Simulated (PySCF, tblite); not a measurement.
# C₁₀H₁₀Fe: changes of charge, part 2 of 2

tblite 0.8.0 and PySCF 2.14.0. Atoms count from 0.

### Step 8. Single point (C10H10Fe+ (doublet)): M06-2X/ma-def2-TZVP

Geometry: PBE0-D3(BJ)/def2-SVP.

Job settings and geometry (Å):

```
{"job": {"kind": "sp", "xc": "M06-2X", "basis": "ma-def2-TZVP", "grid": 3}, "charge": 1, "multiplicity": 2}
Fe    -0.002085     0.003936    -0.000460
C      1.202683    -0.000421     1.761993
C      0.377742     1.153263     1.717496
C     -0.980490     0.724463     1.655781
C     -0.987033    -0.704961     1.658772
C      0.366789    -1.146090     1.722546
C      1.204666     0.002106    -1.761241
C      0.374618     1.152274    -1.719956
C     -0.981820     0.717790    -1.658545
C     -0.982312    -0.711674    -1.658558
C      0.373589    -1.147170    -1.720175
H      2.292828    -0.005696     1.774695
H      0.725042     2.186384     1.709415
H     -1.856501     1.371453     1.621180
H     -1.868898    -1.344053     1.625808
H      0.704226    -2.182512     1.717501
H      2.294825     0.001558    -1.772900
H      0.717398     2.186924    -1.713183
H     -1.860585     1.361140    -1.625961
H     -1.861540    -1.354379    -1.625515
H      0.715525    -2.182106    -1.712662
```

What it wrote:

```text
final grid: 260168 points
cycle   1  E = -1650.4684520641  dE = -2.483e-09  |g| = 1.089e-04  |ddm| = 1.402e-04
cycle   2  E = -1650.4684520379  dE =  2.626e-08  |g| = 3.688e-04  |ddm| = 2.659e-04
cycle   3  E = -1650.4684520714  dE = -3.357e-08  |g| = 3.014e-05  |ddm| = 1.942e-04
cycle   4  E = -1650.4684520733  dE = -1.905e-09  |g| = 2.767e-05  |ddm| = 4.570e-05
converged SCF energy = -1650.4684520733
```

It took 50 min on 4 threads of Intel Xeon Platinum 8375C at 2.90GHz, shared host; peak memory 3.9 GiB.

### Step 9. Single point (C₁₀H₁₀Fe): M06-2X/ma-def2-TZVP in dimethylsulfoxide

Geometry: PBE0-D3(BJ)/def2-SVP.

Job settings and geometry (Å):

```
{"job": {"kind": "sp", "xc": "M06-2X", "basis": "ma-def2-TZVP", "grid": 3, "solvent": "dimethylsulfoxide"}, "charge": 0, "multiplicity": 1}
Fe     0.000321     0.001711     0.000374
C      1.211434    -0.000304     1.638148
C      0.376095     1.155187     1.635854
C     -0.980919     0.717968     1.634323
C     -0.984428    -0.707779     1.635260
C      0.370408    -1.151654     1.637345
C      1.212814     0.001082    -1.637397
C      0.374985     1.154611    -1.636754
C     -0.980939     0.714428    -1.636074
C     -0.981281    -0.711200    -1.635850
C      0.374426    -1.152037    -1.636375
H      2.300191    -0.003008     1.619510
H      0.715138     2.189793     1.615236
H     -1.860150     1.359983     1.611914
H     -1.866789    -1.345515     1.613711
H      0.704361    -2.187940     1.618152
H      2.301558     0.000811    -1.617774
H      0.711723     2.189982    -1.616711
H     -1.861608     1.354517    -1.614996
H     -1.862252    -1.350867    -1.614579
H      0.710647    -2.187569    -1.616088
```

What it wrote:

```text
final grid: 260168 points
cycle   1  E = -1650.7016254605  dE = -7.313e-04  |g| = 2.408e-02  |ddm| = 1.115e+00
cycle   2  E = -1650.7014160321  dE =  2.094e-04  |g| = 5.210e-02  |ddm| = 1.957e-01
cycle   3  E = -1650.7017228064  dE = -3.068e-04  |g| = 1.983e-02  |ddm| = 3.481e-02
cycle   4  E = -1650.7017741641  dE = -5.136e-05  |g| = 1.732e-03  |ddm| = 3.462e-02
cycle   5  E = -1650.7017750315  dE = -8.674e-07  |g| = 1.058e-03  |ddm| = 2.352e-02
cycle   6  E = -1650.7017752815  dE = -2.501e-07  |g| = 2.673e-04  |ddm| = 7.843e-03
cycle   7  E = -1650.7017752935  dE = -1.191e-08  |g| = 3.391e-05  |ddm| = 5.885e-04
cycle   8  E = -1650.7017752944  dE = -9.368e-10  |g| = 1.913e-05  |ddm| = 2.464e-04
converged SCF energy = -1650.7017752944
```

Wall time 78 s (4 threads of Intel Xeon Platinum 8375C at 2.90GHz, shared host); peak memory 3.8 GiB.

### Step 10. Single point (C10H10Fe+ (doublet)): M06-2X/ma-def2-TZVP in dimethylsulfoxide

Geometry: PBE0-D3(BJ)/def2-SVP.

Job settings and geometry (Å):

```
{"job": {"kind": "sp", "xc": "M06-2X", "basis": "ma-def2-TZVP", "grid": 3, "solvent": "dimethylsulfoxide"}, "charge": 1, "multiplicity": 2}
Fe    -0.002085     0.003936    -0.000460
C      1.202683    -0.000421     1.761993
C      0.377742     1.153263     1.717496
C     -0.980490     0.724463     1.655781
C     -0.987033    -0.704961     1.658772
C      0.366789    -1.146090     1.722546
C      1.204666     0.002106    -1.761241
C      0.374618     1.152274    -1.719956
C     -0.981820     0.717790    -1.658545
C     -0.982312    -0.711674    -1.658558
C      0.373589    -1.147170    -1.720175
H      2.292828    -0.005696     1.774695
H      0.725042     2.186384     1.709415
H     -1.856501     1.371453     1.621180
H     -1.868898    -1.344053     1.625808
H      0.704226    -2.182512     1.717501
H      2.294825     0.001558    -1.772900
H      0.717398     2.186924    -1.713183
H     -1.860585     1.361140    -1.625961
H     -1.861540    -1.354379    -1.625515
H      0.715525    -2.182106    -1.712662
```

What it wrote:

```text
final grid: 260168 points
cycle   1  E = -1650.5455500709  dE = -5.165e-04  |g| = 3.586e-02  |ddm| = 4.538e-01
cycle   2  E = -1650.5418935125  dE =  3.657e-03  |g| = 1.270e-01  |ddm| = 1.424e-01
cycle   3  E = -1650.5459817976  dE = -4.088e-03  |g| = 7.079e-03  |ddm| = 6.345e-02
cycle   4  E = -1650.5460059933  dE = -2.420e-05  |g| = 1.086e-03  |ddm| = 1.678e-02
cycle   5  E = -1650.5460065760  dE = -5.827e-07  |g| = 3.229e-04  |ddm| = 7.991e-03
cycle   6  E = -1650.5460066378  dE = -6.179e-08  |g| = 1.243e-04  |ddm| = 1.328e-03
cycle   7  E = -1650.5460066531  dE = -1.528e-08  |g| = 6.803e-05  |ddm| = 2.443e-04
cycle   8  E = -1650.5460066632  dE = -1.008e-08  |g| = 5.705e-05  |ddm| = 1.609e-04
cycle   9  E = -1650.5460066759  dE = -1.276e-08  |g| = 3.590e-05  |ddm| = 2.206e-04
cycle  10  E = -1650.5460066869  dE = -1.097e-08  |g| = 3.352e-05  |ddm| = 2.059e-04
cycle  11  E = -1650.5460066935  dE = -6.640e-09  |g| = 3.392e-05  |ddm| = 1.093e-04
converged SCF energy = -1650.5460066935
```

Run time: 2.6 min. Hardware: 4 threads of Intel Xeon Platinum 8375C at 2.90GHz, shared host; peak memory 3.8 GiB.

### Step 11. Single point (C₁₀H₁₀Fe): M06-2X/ma-def2-TZVP in tetrahydrofuran

Geometry: PBE0-D3(BJ)/def2-SVP.

Job settings and geometry (Å):

```
{"job": {"kind": "sp", "xc": "M06-2X", "basis": "ma-def2-TZVP", "grid": 3, "solvent": "tetrahydrofuran"}, "charge": 0, "multiplicity": 1}
Fe     0.000321     0.001711     0.000374
C      1.211434    -0.000304     1.638148
C      0.376095     1.155187     1.635854
C     -0.980919     0.717968     1.634323
C     -0.984428    -0.707779     1.635260
C      0.370408    -1.151654     1.637345
C      1.212814     0.001082    -1.637397
C      0.374985     1.154611    -1.636754
C     -0.980939     0.714428    -1.636074
C     -0.981281    -0.711200    -1.635850
C      0.374426    -1.152037    -1.636375
H      2.300191    -0.003008     1.619510
H      0.715138     2.189793     1.615236
H     -1.860150     1.359983     1.611914
H     -1.866789    -1.345515     1.613711
H      0.704361    -2.187940     1.618152
H      2.301558     0.000811    -1.617774
H      0.711723     2.189982    -1.616711
H     -1.861608     1.354517    -1.614996
H     -1.862252    -1.350867    -1.614579
H      0.710647    -2.187569    -1.616088
```

What it wrote:

```text
final grid: 260168 points
cycle   1  E = -1650.7001947025  dE = -4.680e-04  |g| = 2.040e-02  |ddm| = 9.179e-01
cycle   2  E = -1650.7000275356  dE =  1.672e-04  |g| = 4.510e-02  |ddm| = 1.322e-01
cycle   3  E = -1650.7002611778  dE = -2.336e-04  |g| = 1.672e-02  |ddm| = 2.954e-02
cycle   4  E = -1650.7002976406  dE = -3.646e-05  |g| = 1.245e-03  |ddm| = 2.869e-02
cycle   5  E = -1650.7002980600  dE = -4.193e-07  |g| = 8.101e-04  |ddm| = 1.505e-02
cycle   6  E = -1650.7002982054  dE = -1.454e-07  |g| = 2.133e-04  |ddm| = 5.281e-03
cycle   7  E = -1650.7002982131  dE = -7.714e-09  |g| = 2.872e-05  |ddm| = 4.657e-04
converged SCF energy = -1650.7002982131
```

It took 64 s on 4 threads of Intel Xeon Platinum 8375C at 2.90GHz, shared host; peak memory 3.8 GiB.

### Step 12. Single point (C₁₀H₁₀Fe+ (doublet)): M06-2X/ma-def2-TZVP in tetrahydrofuran

Geometry: PBE0-D3(BJ)/def2-SVP.

Job settings and geometry (Å):

```
{"job": {"kind": "sp", "xc": "M06-2X", "basis": "ma-def2-TZVP", "grid": 3, "solvent": "tetrahydrofuran"}, "charge": 1, "multiplicity": 2}
Fe    -0.002085     0.003936    -0.000460
C      1.202683    -0.000421     1.761993
C      0.377742     1.153263     1.717496
C     -0.980490     0.724463     1.655781
C     -0.987033    -0.704961     1.658772
C      0.366789    -1.146090     1.722546
C      1.204666     0.002106    -1.761241
C      0.374618     1.152274    -1.719956
C     -0.981820     0.717790    -1.658545
C     -0.982312    -0.711674    -1.658558
C      0.373589    -1.147170    -1.720175
H      2.292828    -0.005696     1.774695
H      0.725042     2.186384     1.709415
H     -1.856501     1.371453     1.621180
H     -1.868898    -1.344053     1.625808
H      0.704226    -2.182512     1.717501
H      2.294825     0.001558    -1.772900
H      0.717398     2.186924    -1.713183
H     -1.860585     1.361140    -1.625961
H     -1.861540    -1.354379    -1.625515
H      0.715525    -2.182106    -1.712662
```

What it wrote:

```text
final grid: 260168 points
cycle   1  E = -1650.5363907312  dE = -2.996e-04  |g| = 3.016e-02  |ddm| = 3.685e-01
cycle   2  E = -1650.5337797039  dE =  2.611e-03  |g| = 1.068e-01  |ddm| = 1.029e-01
cycle   3  E = -1650.5366958506  dE = -2.916e-03  |g| = 6.229e-03  |ddm| = 5.343e-02
cycle   4  E = -1650.5367145220  dE = -1.867e-05  |g| = 8.078e-04  |ddm| = 1.359e-02
cycle   5  E = -1650.5367148167  dE = -2.947e-07  |g| = 2.209e-04  |ddm| = 4.676e-03
cycle   6  E = -1650.5367148464  dE = -2.972e-08  |g| = 9.609e-05  |ddm| = 7.987e-04
cycle   7  E = -1650.5367148562  dE = -9.793e-09  |g| = 5.480e-05  |ddm| = 1.884e-04
converged SCF energy = -1650.5367148562
```

Run time: 2.9 min. Hardware: 4 threads of Intel Xeon Platinum 8375C at 2.90GHz, shared host; peak memory 3.8 GiB.

### Step 13. Single point (C10H10Fe): M06-2X/ma-def2-TZVP in water

Geometry: PBE0-D3(BJ)/def2-SVP.

Job settings and geometry (Å):

```
{"job": {"kind": "sp", "xc": "M06-2X", "basis": "ma-def2-TZVP", "grid": 3, "solvent": "water"}, "charge": 0, "multiplicity": 1}
Fe     0.000321     0.001711     0.000374
C      1.211434    -0.000304     1.638148
C      0.376095     1.155187     1.635854
C     -0.980919     0.717968     1.634323
C     -0.984428    -0.707779     1.635260
C      0.370408    -1.151654     1.637345
C      1.212814     0.001082    -1.637397
C      0.374985     1.154611    -1.636754
C     -0.980939     0.714428    -1.636074
C     -0.981281    -0.711200    -1.635850
C      0.374426    -1.152037    -1.636375
H      2.300191    -0.003008     1.619510
H      0.715138     2.189793     1.615236
H     -1.860150     1.359983     1.611914
H     -1.866789    -1.345515     1.613711
H      0.704361    -2.187940     1.618152
H      2.301558     0.000811    -1.617774
H      0.711723     2.189982    -1.616711
H     -1.861608     1.354517    -1.614996
H     -1.862252    -1.350867    -1.614579
H      0.710647    -2.187569    -1.616088
```

What it wrote:

```text
final grid: 260168 points
cycle   1  E = -1650.7017462203  dE = -7.562e-04  |g| = 2.437e-02  |ddm| = 1.131e+00
cycle   2  E = -1650.7015338806  dE =  2.123e-04  |g| = 5.263e-02  |ddm| = 2.015e-01
cycle   3  E = -1650.7018464438  dE = -3.126e-04  |g| = 2.008e-02  |ddm| = 3.524e-02
cycle   4  E = -1650.7018991347  dE = -5.269e-05  |g| = 1.777e-03  |ddm| = 3.515e-02
cycle   5  E = -1650.7019000541  dE = -9.194e-07  |g| = 1.080e-03  |ddm| = 2.438e-02
cycle   6  E = -1650.7019003148  dE = -2.607e-07  |g| = 2.721e-04  |ddm| = 8.088e-03
cycle   7  E = -1650.7019003272  dE = -1.234e-08  |g| = 3.445e-05  |ddm| = 6.030e-04
cycle   8  E = -1650.7019003281  dE = -9.522e-10  |g| = 1.908e-05  |ddm| = 2.496e-04
converged SCF energy = -1650.7019003281
```

Wall time 1.9 min (4 threads of Intel Xeon Platinum 8375C at 2.90GHz, shared host); peak memory 3.8 GiB.

### Step 14. Single point (C₁₀H₁₀Fe+ (doublet)): M06-2X/ma-def2-TZVP in water

Geometry: PBE0-D3(BJ)/def2-SVP.

Job settings and geometry (Å):

```
{"job": {"kind": "sp", "xc": "M06-2X", "basis": "ma-def2-TZVP", "grid": 3, "solvent": "water"}, "charge": 1, "multiplicity": 2}
Fe    -0.002085     0.003936    -0.000460
C      1.202683    -0.000421     1.761993
C      0.377742     1.153263     1.717496
C     -0.980490     0.724463     1.655781
C     -0.987033    -0.704961     1.658772
C      0.366789    -1.146090     1.722546
C      1.204666     0.002106    -1.761241
C      0.374618     1.152274    -1.719956
C     -0.981820     0.717790    -1.658545
C     -0.982312    -0.711674    -1.658558
C      0.373589    -1.147170    -1.720175
H      2.292828    -0.005696     1.774695
H      0.725042     2.186384     1.709415
H     -1.856501     1.371453     1.621180
H     -1.868898    -1.344053     1.625808
H      0.704226    -2.182512     1.717501
H      2.294825     0.001558    -1.772900
H      0.717398     2.186924    -1.713183
H     -1.860585     1.361140    -1.625961
H     -1.861540    -1.354379    -1.625515
H      0.715525    -2.182106    -1.712662
```

What it wrote:

```text
final grid: 260168 points
cycle   1  E = -1650.5462504728  dE = -5.383e-04  |g| = 3.632e-02  |ddm| = 4.609e-01
cycle   2  E = -1650.5425039522  dE =  3.747e-03  |g| = 1.286e-01  |ddm| = 1.462e-01
cycle   3  E = -1650.5466933743  dE = -4.189e-03  |g| = 7.141e-03  |ddm| = 6.425e-02
cycle   4  E = -1650.5467180063  dE = -2.463e-05  |g| = 1.113e-03  |ddm| = 1.707e-02
cycle   5  E = -1650.5467186230  dE = -6.168e-07  |g| = 3.329e-04  |ddm| = 8.347e-03
cycle   6  E = -1650.5467186886  dE = -6.560e-08  |g| = 1.266e-04  |ddm| = 1.384e-03
cycle   7  E = -1650.5467187045  dE = -1.585e-08  |g| = 6.925e-05  |ddm| = 2.497e-04
cycle   8  E = -1650.5467187148  dE = -1.034e-08  |g| = 5.804e-05  |ddm| = 1.634e-04
cycle   9  E = -1650.5467187279  dE = -1.308e-08  |g| = 3.610e-05  |ddm| = 2.254e-04
cycle  10  E = -1650.5467187390  dE = -1.112e-08  |g| = 3.357e-05  |ddm| = 2.092e-04
cycle  11  E = -1650.5467187459  dE = -6.845e-09  |g| = 3.396e-05  |ddm| = 1.131e-04
converged SCF energy = -1650.5467187459
```

Run time: 3 min. Hardware: 4 threads of Intel Xeon Platinum 8375C at 2.90GHz, shared host; peak memory 3.8 GiB.

### Step 15. Changes of charge: M06-2X/ma-def2-TZVP

This step combines the energies above: geometries from PBE0-D3(BJ)/def2-SVP, zero-point and thermal terms from GFN2-xTB.

Job settings and geometry (Å):

```
{"job": {"kind": "rx", "dirs": [1], "deep": 6, "no_vertical": 1, "level": {"xc": "M06-2X", "basis": "ma-def2-TZVP", "grid": 3, "solvents": ["dimethylsulfoxide", "tetrahydrofuran", "water"]}}, "charge": 0, "multiplicity": 1}
Fe     0.000321     0.001711     0.000374
C      1.211434    -0.000304     1.638148
C      0.376095     1.155187     1.635854
C     -0.980919     0.717968     1.634323
C     -0.984428    -0.707779     1.635260
C      0.370408    -1.151654     1.637345
C      1.212814     0.001082    -1.637397
C      0.374985     1.154611    -1.636754
C     -0.980939     0.714428    -1.636074
C     -0.981281    -0.711200    -1.635850
C      0.374426    -1.152037    -1.636375
H      2.300191    -0.003008     1.619510
H      0.715138     2.189793     1.615236
H     -1.860150     1.359983     1.611914
H     -1.866789    -1.345515     1.613711
H      0.704361    -2.187940     1.618152
H      2.301558     0.000811    -1.617774
H      0.711723     2.189982    -1.616711
H     -1.861608     1.354517    -1.614996
H     -1.862252    -1.350867    -1.614579
H      0.710647    -2.187569    -1.616088
```

Output (the driver's rows laid out field by field):

```text
ionisation and electron attachment, M06-2X/ma-def2-TZVP // PBE0-D3(BJ)/def2-SVP

row 1
  change                  oxidation
  charge                  1
  multiplicity            2
  formula                 C10H10Fe
  kept                    yes
  pieces                  1
  point_group             C2v
  adiabatic_electronic_ev 6.1467
  adiabatic_ev            6.1292
  free_energy_ev          6.0475
  s2                      0.801
  bonds_moved             0 1 2.037 2.135; 0 6 2.038 2.135; 0 5 2.036 2.104; 0 10 2.037 2.103
  spin_on                 0 Fe 1.278
  charge_moved            0 Fe 0.272
  vertical_back_ev        6.3256
  relaxation_parent_ev    -0.179
  faults                  relaxed_structure_higher_than_vertical
  solution                solvent dimethylsulfoxide, absolute_potential_v 4.1395, solvation_parent_kj -19.53, solvation_ion_kj -203.62; solvent tetrahydrofuran, absolute_potential_v 4.3521, solvation_parent_kj -15.65, solvation_ion_kj -179.22; solvent water, absolute_potential_v 4.1235, solvation_parent_kj -19.86, solvation_ion_kj -205.49
```

Wall time 68 min (4 threads of Intel Xeon Platinum 8375C at 2.90GHz, shared host); peak memory 3.8 GiB.

The driver flags rows whose values are rough: a relaxed structure above the vertical one (oxidation).

### Step 16. Results

This closing draws on all 2 parts.

| quantity | value |
| --- | --- |
| strongest single infrared mode (GFN2-xTB) | 3119 cm⁻¹, 133 km/mol |
| zero-point energy (GFN2-xTB) | 100.5 kcal/mol |

All 57 modes are real, so the xTB geometry is a minimum. Unscaled tight-binding wavenumbers are off by several per cent, some by more. Its intensities can rank the bands wrongly. The driver flags rows whose values are rough: a relaxed structure above the vertical one (oxidation).
